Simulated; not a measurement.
# A Zn vacancy in zincblende ZnSe, 63 atoms, charge −2

Wanted: path and barrier of the jump (PBEsol and HSE06).

Program: an electronic-structure code, PAW, plane waves. These are calculated values, not measurements.

## (1) The starting cell

63 atoms (31 Zn, 32 Se); a = 11.267 Å, b = 11.267 Å, c = 11.267 Å, α = 90.00°, β = 90.00°, γ = 90.00°. All atoms were shaken off their sites by about 0.02 Å along each axis. Defect site 1: (0.500, 0.500, 0.500).

Steps to follow: (2) PBEsol relaxation at the single k point (¼, ¼, ¼), on 1 × NVIDIA GB300 Max-Q with 8 threads of Arm Neoverse-V2; (3) HSE06 single point at the single k point (¼, ¼, ¼), on 1 × NVIDIA GB300 Max-Q with 8 threads of Arm Neoverse-V2; (4) PBEsol band at the single k point (¼, ¼, ¼), on 1 × NVIDIA GB300 Max-Q with 8 threads of Arm Neoverse-V2; (5) HSE06 single point at the single k point (¼, ¼, ¼), on 1 × NVIDIA GB300 Max-Q with 8 threads of Arm Neoverse-V2.

## (2) PBEsol relaxation in the fixed cell

The input, in.yaml:

```yaml
crystal:
  lattice:
    - [11.266746, 0.000000, 0.000000]
    - [0.000000, 11.266746, 0.000000]
    - [0.000000, 0.000000, 11.266746]
  atoms:
    - { symbol: Zn, position: [0.999219, 0.997016, 0.997599] }
    - { symbol: Zn, position: [0.001322, 0.999592, 0.497178] }
    - { symbol: Zn, position: [0.999878, 0.498214, 0.000200] }
    - { symbol: Zn, position: [0.999932, 0.498645, 0.497140] }
    - { symbol: Zn, position: [0.500406, 0.998991, 0.000887] }
    - { symbol: Zn, position: [0.501867, 0.998761, 0.500938] }
    - { symbol: Zn, position: [0.500294, 0.500582, 0.999742] }
    - { symbol: Zn, position: [0.251178, 0.254537, 0.000287] }
    - { symbol: Zn, position: [0.248681, 0.251234, 0.501315] }
    - { symbol: Zn, position: [0.248198, 0.749429, 0.002092] }
    - { symbol: Zn, position: [0.250973, 0.748091, 0.503109] }
    - { symbol: Zn, position: [0.750274, 0.250214, 0.997846] }
    - { symbol: Zn, position: [0.750748, 0.249519, 0.501244] }
    - { symbol: Zn, position: [0.749693, 0.748318, 0.001006] }
    - { symbol: Zn, position: [0.749691, 0.750245, 0.499939] }
    - { symbol: Zn, position: [0.249390, 0.001065, 0.252607] }
    - { symbol: Zn, position: [0.250813, 0.003641, 0.748120] }
    - { symbol: Zn, position: [0.248258, 0.497831, 0.249536] }
    - { symbol: Zn, position: [0.248913, 0.499376, 0.752101] }
    - { symbol: Zn, position: [0.751672, 0.002042, 0.247454] }
    - { symbol: Zn, position: [0.751986, 0.998768, 0.750783] }
    - { symbol: Zn, position: [0.749597, 0.499300, 0.254607] }
    - { symbol: Zn, position: [0.750019, 0.499673, 0.751695] }
    - { symbol: Zn, position: [0.001439, 0.248192, 0.247398] }
    - { symbol: Zn, position: [0.998533, 0.250994, 0.750716] }
    - { symbol: Zn, position: [0.001891, 0.749641, 0.251859] }
    - { symbol: Zn, position: [0.005201, 0.746729, 0.745164] }
    - { symbol: Zn, position: [0.499235, 0.250945, 0.247065] }
    - { symbol: Zn, position: [0.499725, 0.251076, 0.752735] }
    - { symbol: Zn, position: [0.499183, 0.749167, 0.250869] }
    - { symbol: Zn, position: [0.498749, 0.751812, 0.750552] }
    - { symbol: Se, position: [0.124600, 0.127774, 0.129168] }
    - { symbol: Se, position: [0.124905, 0.125533, 0.628569] }
    - { symbol: Se, position: [0.123490, 0.621574, 0.123471] }
    - { symbol: Se, position: [0.124231, 0.627055, 0.624559] }
    - { symbol: Se, position: [0.623603, 0.125976, 0.126964] }
    - { symbol: Se, position: [0.624680, 0.121725, 0.623201] }
    - { symbol: Se, position: [0.625071, 0.625890, 0.124951] }
    - { symbol: Se, position: [0.622091, 0.625086, 0.626446] }
    - { symbol: Se, position: [0.376748, 0.377138, 0.126612] }
    - { symbol: Se, position: [0.374589, 0.372297, 0.621161] }
    - { symbol: Se, position: [0.374437, 0.875830, 0.125380] }
    - { symbol: Se, position: [0.374652, 0.876316, 0.624639] }
    - { symbol: Se, position: [0.874723, 0.372685, 0.123956] }
    - { symbol: Se, position: [0.875474, 0.374461, 0.627000] }
    - { symbol: Se, position: [0.873543, 0.873835, 0.123906] }
    - { symbol: Se, position: [0.873521, 0.875260, 0.625180] }
    - { symbol: Se, position: [0.375648, 0.123093, 0.371773] }
    - { symbol: Se, position: [0.375747, 0.128270, 0.874617] }
    - { symbol: Se, position: [0.374881, 0.623700, 0.374942] }
    - { symbol: Se, position: [0.375540, 0.624096, 0.872219] }
    - { symbol: Se, position: [0.870799, 0.124841, 0.375585] }
    - { symbol: Se, position: [0.874058, 0.121661, 0.877196] }
    - { symbol: Se, position: [0.874252, 0.625216, 0.376943] }
    - { symbol: Se, position: [0.874032, 0.624823, 0.872192] }
    - { symbol: Se, position: [0.122430, 0.375012, 0.374015] }
    - { symbol: Se, position: [0.126957, 0.376221, 0.873803] }
    - { symbol: Se, position: [0.126600, 0.875161, 0.373603] }
    - { symbol: Se, position: [0.124780, 0.876310, 0.872813] }
    - { symbol: Se, position: [0.624344, 0.375037, 0.373906] }
    - { symbol: Se, position: [0.627612, 0.374849, 0.877486] }
    - { symbol: Se, position: [0.624886, 0.875045, 0.376367] }
    - { symbol: Se, position: [0.625008, 0.875395, 0.878165] }
  symmetry: { detect: false }
kpoints:
  mp_grid: { grid: [1, 1, 1], shift: [0.25, 0.25, 0.25] }
hamiltonian:
  xc: pbesol
total_charge: -2
scf:
  occupations: { method: fermi_dirac, width: 0.01 }
relax:
  f_tol: 0.03
  max_steps: 80
  escape_saddle: false
  adjacent_minimum: "off"
output:
  forces: true
  eigenvalues: true
  populations: true
  charged_corrections: { epsilon: 8.6 }
```

Run with:

```sh
$ dft run in.yaml --threads 8 --pin off --max-ram 118750MiB --runs-dir r --events-out ev --progress --plain --backend cuda --devices 0,
```

The log of this run was not kept. Its report gave:

```csv
item,value
plane waves,28017
k points,1
bands,532
electrons,886
SCF iterations of the last step,7
free energy (eV),-275309.0143
E at zero smearing (eV),-275309.0143
Fermi energy (eV),7.875
largest force (eV/Å),0.026 on atom 41
monopole term (eV),0.843
```

It took 9.2 s on 1 × NVIDIA GB300 Max-Q with 8 threads of Arm Neoverse-V2, shared host; peak host memory 2.3 GiB.

The walk:

```csv
accepted step,energy change (eV),largest force component (eV/Å),SCF cycles
1,0.000,0.698,8
2,-0.724,0.272,7
3,-0.796,0.147,7
4,-0.819,0.031,7
5,-0.820,0.019,7
```

Largest shifts, less the median shift:

```csv
atom,shift (Å),dx,dy,dz
Se39,0.217,-0.093,-0.127,-0.149
Se41,0.160,0.097,0.121,-0.038
Se50,0.159,0.104,-0.069,0.099
Zn18,0.158,0.089,0.110,0.069
Zn31,0.156,0.089,-0.096,-0.085
Se60,0.156,-0.070,0.094,0.102
Zn23,0.146,-0.074,0.078,-0.098
Zn28,0.143,0.096,0.053,0.093
```

Neighbours of the vacant site, before and after:

```csv
atom,before (Å),after (Å),own shift (Å)
Se39,2.431,2.220,0.213
Se50,2.432,2.273,0.162
Se60,2.442,2.284,0.160
Se41,2.435,2.291,0.158
```

At the single k point (¼, ¼, ¼) the filled levels end at 6.735 eV and the empty ones begin at 9.010 eV, a spacing of 2.28 eV.

## (3) HSE06 single point

The input, in.yaml:

```yaml
crystal:
  lattice:
    - [11.266746, 0.000000, 0.000000]
    - [0.000000, 11.266746, 0.000000]
    - [0.000000, 0.000000, 11.266746]
  atoms:
    - { symbol: Zn, position: [0.000112, 0.000260, 0.000290] }
    - { symbol: Zn, position: [0.999675, 0.999782, 0.500426] }
    - { symbol: Zn, position: [0.999829, 0.500592, 0.999968] }
    - { symbol: Zn, position: [0.000102, 0.500187, 0.500287] }
    - { symbol: Zn, position: [0.500367, 0.999698, 0.999856] }
    - { symbol: Zn, position: [0.500044, 0.999930, 0.500218] }
    - { symbol: Zn, position: [0.500203, 0.500103, 0.000234] }
    - { symbol: Zn, position: [0.251751, 0.251764, 0.001415] }
    - { symbol: Zn, position: [0.255540, 0.255484, 0.507666] }
    - { symbol: Zn, position: [0.251266, 0.749014, 0.999780] }
    - { symbol: Zn, position: [0.255208, 0.745183, 0.493750] }
    - { symbol: Zn, position: [0.749032, 0.251273, 0.999551] }
    - { symbol: Zn, position: [0.745370, 0.255000, 0.493577] }
    - { symbol: Zn, position: [0.748701, 0.748696, 0.000179] }
    - { symbol: Zn, position: [0.743409, 0.743465, 0.506708] }
    - { symbol: Zn, position: [0.251683, 0.001144, 0.251870] }
    - { symbol: Zn, position: [0.251032, 0.999437, 0.749273] }
    - { symbol: Zn, position: [0.256012, 0.507679, 0.256178] }
    - { symbol: Zn, position: [0.254934, 0.493470, 0.745631] }
    - { symbol: Zn, position: [0.749050, 0.999540, 0.251228] }
    - { symbol: Zn, position: [0.748526, 0.000027, 0.748753] }
    - { symbol: Zn, position: [0.745435, 0.493586, 0.255164] }
    - { symbol: Zn, position: [0.743326, 0.506677, 0.743450] }
    - { symbol: Zn, position: [0.001281, 0.251819, 0.251804] }
    - { symbol: Zn, position: [0.999410, 0.251250, 0.749170] }
    - { symbol: Zn, position: [0.999629, 0.749108, 0.251368] }
    - { symbol: Zn, position: [0.999973, 0.748699, 0.748848] }
    - { symbol: Zn, position: [0.507645, 0.255656, 0.255786] }
    - { symbol: Zn, position: [0.493479, 0.254810, 0.745533] }
    - { symbol: Zn, position: [0.493531, 0.745193, 0.255394] }
    - { symbol: Zn, position: [0.506565, 0.743334, 0.743520] }
    - { symbol: Se, position: [0.125192, 0.125061, 0.125311] }
    - { symbol: Se, position: [0.124785, 0.124783, 0.624930] }
    - { symbol: Se, position: [0.125049, 0.624517, 0.125260] }
    - { symbol: Se, position: [0.126433, 0.624454, 0.624974] }
    - { symbol: Se, position: [0.624724, 0.124846, 0.124872] }
    - { symbol: Se, position: [0.624568, 0.126399, 0.624578] }
    - { symbol: Se, position: [0.624698, 0.624505, 0.126578] }
    - { symbol: Se, position: [0.613709, 0.613835, 0.613732] }
    - { symbol: Se, position: [0.375580, 0.375523, 0.127315] }
    - { symbol: Se, position: [0.383093, 0.383083, 0.618309] }
    - { symbol: Se, position: [0.374985, 0.874912, 0.125198] }
    - { symbol: Se, position: [0.374976, 0.873332, 0.624871] }
    - { symbol: Se, position: [0.875028, 0.374744, 0.124951] }
    - { symbol: Se, position: [0.873289, 0.374934, 0.624569] }
    - { symbol: Se, position: [0.874570, 0.874304, 0.124720] }
    - { symbol: Se, position: [0.873699, 0.873646, 0.624063] }
    - { symbol: Se, position: [0.375587, 0.127118, 0.375667] }
    - { symbol: Se, position: [0.374733, 0.124773, 0.875215] }
    - { symbol: Se, position: [0.384017, 0.617592, 0.384202] }
    - { symbol: Se, position: [0.374943, 0.624403, 0.873529] }
    - { symbol: Se, position: [0.875080, 0.124902, 0.374820] }
    - { symbol: Se, position: [0.874367, 0.124481, 0.874463] }
    - { symbol: Se, position: [0.873410, 0.624522, 0.375121] }
    - { symbol: Se, position: [0.873621, 0.623729, 0.873797] }
    - { symbol: Se, position: [0.127174, 0.375491, 0.375765] }
    - { symbol: Se, position: [0.124763, 0.374698, 0.875270] }
    - { symbol: Se, position: [0.125093, 0.874870, 0.375195] }
    - { symbol: Se, position: [0.124566, 0.874257, 0.874764] }
    - { symbol: Se, position: [0.618003, 0.383449, 0.383491] }
    - { symbol: Se, position: [0.624450, 0.374893, 0.873285] }
    - { symbol: Se, position: [0.624691, 0.873353, 0.375089] }
    - { symbol: Se, position: [0.623899, 0.873535, 0.873790] }
  symmetry: { detect: false }
kpoints:
  mp_grid: { grid: [1, 1, 1], shift: [0.25, 0.25, 0.25] }
hamiltonian:
  xc: hse06
total_charge: -2
scf:
  occupations: { method: fermi_dirac, width: 0.01 }
output:
  forces: true
  eigenvalues: true
  populations: true
  charged_corrections: { epsilon: 8.6 }
  eigenstates: { kpoints: [[0.25, 0.25, 0.25]], e_range: [-6.0, 6.0], localisation: true }
```

Run with:

```sh
$ dft run in.yaml --threads 8 --pin off --max-ram 118750MiB --runs-dir r --events-out ev --progress --plain --backend cuda --devices 0,
```

From the report of the run (the log itself wasn't saved):

```csv
item,value
plane waves,28017
k points,1
bands,532
electrons,886
SCF iterations,21
outer exchange loops,2
free energy (eV),-277981.6041
E at zero smearing (eV),-277981.6041
Fermi energy (eV),7.964
largest force (eV/Å),0.062 on atom 23
monopole term (eV),0.843
```

Wall time 61 s (1 × NVIDIA GB300 Max-Q with 8 threads of Arm Neoverse-V2, shared host); peak host memory 5.5 GiB.

Top filled level 6.249 eV, lowest empty level 9.673 eV: 3.42 eV apart at the single k point (¼, ¼, ¼).

Frontier states and how far they spread:

```csv
level (eV),spin,filling,atoms sharing it,main element,its share,largest atom
-0.56,both,2.00,37.2,Se,0.77,–
-0.37,both,2.00,32.8,Se,0.79,–
-0.37,both,2.00,32.7,Se,0.79,–
-0.37,both,2.00,5.6,Se,0.77,Se39 (0.40)
0.00,both,2.00,13.2,Se,0.81,Se50 (0.22)
0.00,both,2.00,12.9,Se,0.81,Se41 (0.20)
3.42,both,0.00,61.6,Zn,0.53,–
3.77,both,0.00,59.2,Zn,0.57,–
```

Forces by HSE06 reach 0.06 eV/Å at most on these atoms (on Zn23).

## (4) Elastic band between the two sites

Changes to in.yaml since step 3:

```diff
@@ -73,3 +73,3 @@
 hamiltonian:
-  xc: hse06
+  xc: pbesol
 total_charge: -2
@@ -77,7 +77,70 @@
   occupations: { method: fermi_dirac, width: 0.01 }
-output:
-  forces: true
-  eigenvalues: true
-  populations: true
-  charged_corrections: { epsilon: 8.6 }
-  eigenstates: { kpoints: [[0.25, 0.25, 0.25]], e_range: [-6.0, 6.0], localisation: true }
+neb:
+  images: 5
+  f_tol: 0.06
+  max_iterations: 90
+  relax_end_points: true
+  final_atoms:
+    - { symbol: Zn, position: [0.000112, 0.000260, 0.000290] }
+    - { symbol: Zn, position: [0.999675, 0.999782, 0.500426] }
+    - { symbol: Zn, position: [0.999829, 0.500592, 0.999968] }
+    - { symbol: Zn, position: [0.000102, 0.500187, 0.500287] }
+    - { symbol: Zn, position: [0.500367, 0.999698, 0.999856] }
+    - { symbol: Zn, position: [0.500044, 0.999930, 0.500218] }
+    - { symbol: Zn, position: [0.500203, 0.500103, 0.000234] }
+    - { symbol: Zn, position: [0.251751, 0.251764, 0.001415] }
+    - { symbol: Zn, position: [0.255540, 0.255484, 0.507666] }
+    - { symbol: Zn, position: [0.251266, 0.749014, 0.999780] }
+    - { symbol: Zn, position: [0.255208, 0.745183, 0.493750] }
+    - { symbol: Zn, position: [0.749032, 0.251273, 0.999551] }
+    - { symbol: Zn, position: [0.745370, 0.255000, 0.493577] }
+    - { symbol: Zn, position: [0.748701, 0.748696, 0.000179] }
+    - { symbol: Zn, position: [0.743409, 0.743465, 0.506708] }
+    - { symbol: Zn, position: [0.251683, 0.001144, 0.251870] }
+    - { symbol: Zn, position: [0.251032, 0.999437, 0.749273] }
+    - { symbol: Zn, position: [0.256012, 0.507679, 0.256178] }
+    - { symbol: Zn, position: [0.254934, 0.493470, 0.745631] }
+    - { symbol: Zn, position: [0.749050, 0.999540, 0.251228] }
+    - { symbol: Zn, position: [0.748526, 0.000027, 0.748753] }
+    - { symbol: Zn, position: [0.745435, 0.493586, 0.255164] }
+    - { symbol: Zn, position: [0.500000, 0.500000, 0.500000] }
+    - { symbol: Zn, position: [0.001281, 0.251819, 0.251804] }
+    - { symbol: Zn, position: [0.999410, 0.251250, 0.749170] }
+    - { symbol: Zn, position: [0.999629, 0.749108, 0.251368] }
+    - { symbol: Zn, position: [0.999973, 0.748699, 0.748848] }
+    - { symbol: Zn, position: [0.507645, 0.255656, 0.255786] }
+    - { symbol: Zn, position: [0.493479, 0.254810, 0.745533] }
+    - { symbol: Zn, position: [0.493531, 0.745193, 0.255394] }
+    - { symbol: Zn, position: [0.506565, 0.743334, 0.743520] }
+    - { symbol: Se, position: [0.125192, 0.125061, 0.125311] }
+    - { symbol: Se, position: [0.124785, 0.124783, 0.624930] }
+    - { symbol: Se, position: [0.125049, 0.624517, 0.125260] }
+    - { symbol: Se, position: [0.126433, 0.624454, 0.624974] }
+    - { symbol: Se, position: [0.624724, 0.124846, 0.124872] }
+    - { symbol: Se, position: [0.624568, 0.126399, 0.624578] }
+    - { symbol: Se, position: [0.624698, 0.624505, 0.126578] }
+    - { symbol: Se, position: [0.613709, 0.613835, 0.613732] }
+    - { symbol: Se, position: [0.375580, 0.375523, 0.127315] }
+    - { symbol: Se, position: [0.383093, 0.383083, 0.618309] }
+    - { symbol: Se, position: [0.374985, 0.874912, 0.125198] }
+    - { symbol: Se, position: [0.374976, 0.873332, 0.624871] }
+    - { symbol: Se, position: [0.875028, 0.374744, 0.124951] }
+    - { symbol: Se, position: [0.873289, 0.374934, 0.624569] }
+    - { symbol: Se, position: [0.874570, 0.874304, 0.124720] }
+    - { symbol: Se, position: [0.873699, 0.873646, 0.624063] }
+    - { symbol: Se, position: [0.375587, 0.127118, 0.375667] }
+    - { symbol: Se, position: [0.374733, 0.124773, 0.875215] }
+    - { symbol: Se, position: [0.384017, 0.617592, 0.384202] }
+    - { symbol: Se, position: [0.374943, 0.624403, 0.873529] }
+    - { symbol: Se, position: [0.875080, 0.124902, 0.374820] }
+    - { symbol: Se, position: [0.874367, 0.124481, 0.874463] }
+    - { symbol: Se, position: [0.873410, 0.624522, 0.375121] }
+    - { symbol: Se, position: [0.873621, 0.623729, 0.873797] }
+    - { symbol: Se, position: [0.127174, 0.375491, 0.375765] }
+    - { symbol: Se, position: [0.124763, 0.374698, 0.875270] }
+    - { symbol: Se, position: [0.125093, 0.874870, 0.375195] }
+    - { symbol: Se, position: [0.124566, 0.874257, 0.874764] }
+    - { symbol: Se, position: [0.618003, 0.383449, 0.383491] }
+    - { symbol: Se, position: [0.624450, 0.374893, 0.873285] }
+    - { symbol: Se, position: [0.624691, 0.873353, 0.375089] }
+    - { symbol: Se, position: [0.623899, 0.873535, 0.873790] }
```

Run with:

```sh
$ dft run in.yaml --threads 8 --pin off --max-ram 118750MiB --runs-dir r --events-out ev --progress --plain --backend cuda --devices 0,
```

Only the run's report was kept, not its log:

```csv
item,value
plane waves,28017
k points,1
bands,532
electrons,886
SCF iterations of the last step,6
free energy (eV),-275307.7687
E at zero smearing (eV),-275307.7687
Fermi energy (eV),7.769
largest force (eV/Å),0.048 on atom 39
```

It took 76 s on 1 × NVIDIA GB300 Max-Q with 8 threads of Arm Neoverse-V2, shared host; peak host memory 3.4 GiB.

The converged band, image by image:

```csv
image,path (Å),energy (eV),Zn23: x,y,z (Å)
0,0.00,0.000,8.374,5.707,8.376
1,0.75,0.295,8.023,5.452,8.025
2,1.51,0.944,7.579,5.139,7.580
3,2.26,1.246,7.147,4.982,7.148
4,3.08,0.944,6.615,5.156,6.617
5,3.90,0.316,6.110,5.476,6.112
6,4.72,0.000,5.698,5.719,5.699
```

At the highest image the nearest atoms to Zn23 are Se39 at 2.34 Å, Se45 at 2.66 Å, Se61 at 2.66 Å, Se60 at 2.83 Å, Se41 at 2.83 Å.

The barrier read from these images is 1.25 eV, at the single k point (¼, ¼, ¼) in a cell of 63 atoms.

(Continued in part 2 of 2.)
